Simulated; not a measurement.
# Te2Mo: the cost of one run

Program: an electronic-structure code. Level of theory: DFT PBE+D3(BJ), scalar-relativistic, plane waves, PAW. These are calculated values, not measurements.

## (1) Starting point

The structure is hexagonal, space group P-6m2 (No. 187). Conventional cell: a = 3.561 Å, b = 3.561 Å, c = 20.581 Å, α = 90.00°, β = 90.00°, γ = 120.00°. Te (site symmetry 3m) is surrounded by 3 Mo at 2.73 Å. Around Mo (site symmetry -6m2) lie 6 Te at 2.73 Å.

Structure file:

```cif
data_structure
_symmetry_space_group_name_H-M 'P-6m2'
_symmetry_Int_Tables_number 187
_cell_length_a 3.5614
_cell_length_b 3.5614
_cell_length_c 20.5814
_cell_angle_alpha 90.000
_cell_angle_beta 90.000
_cell_angle_gamma 120.000
_cell_volume 226.07
loop_
_atom_site_label
_atom_site_type_symbol
_atom_site_symmetry_multiplicity
_atom_site_Wyckoff_symbol
_atom_site_fract_x
_atom_site_fract_y
_atom_site_fract_z
_atom_site_occupancy
Te1 Te 2 h 0.33333 0.66667 0.91307 1
Mo1 Mo 1 a 0.00000 0.00000 0.00000 1
```

Free-standing sheet.

## (2) Relaxing the sheet and its cell in the plane

input.yaml reads:

```yaml
crystal:
  lattice:
    - [3.5613832, 0.0, 0.0]
    - [-1.7806916, 3.08424832, 0.0]
    - [0.0, 0.0, 20.5814058134]
  atoms:
    - { symbol: Te, position: [0.66666667, 0.33333334, 0.4129941403] }
    - { symbol: Mo, position: [0.33333333, 0.66666666, 0.499920905] }
    - { symbol: Te, position: [0.66666667, 0.33333334, 0.5870058597] }
basis:
  ecutwfc: 420.0
  fft_grid_basis: typed
kpoints:
  mp_grid: { grid: [12, 12, 1] }
hamiltonian:
  xc: pbe
  dispersion: d3bj
  pseudopotentials: { kind: paw }
scf:
  occupations: { method: gaussian, width: 0.05 }
output:
  forces: true
  eigenvalues: true
  stress: true
efield:
  axis: 3
  dipole_correction: true
  ramp_width: 0.04
relax:
  adjacent_minimum: "off"
  f_tol: 0.02
  max_steps: 60
  cell: { fix: [c, alpha, beta], stress_tol: 0.05 }
```

On the command line:

```console
> dft run input.yaml --threads 4 --pin off --max-ram 8847MiB --backend cpu --events-out ev --progress --plain --runs-dir out
```

What time and memory should one allow on 4 threads of Arm Neoverse N1, shared host?

About 28 s, with a peak of 0.56 GiB.
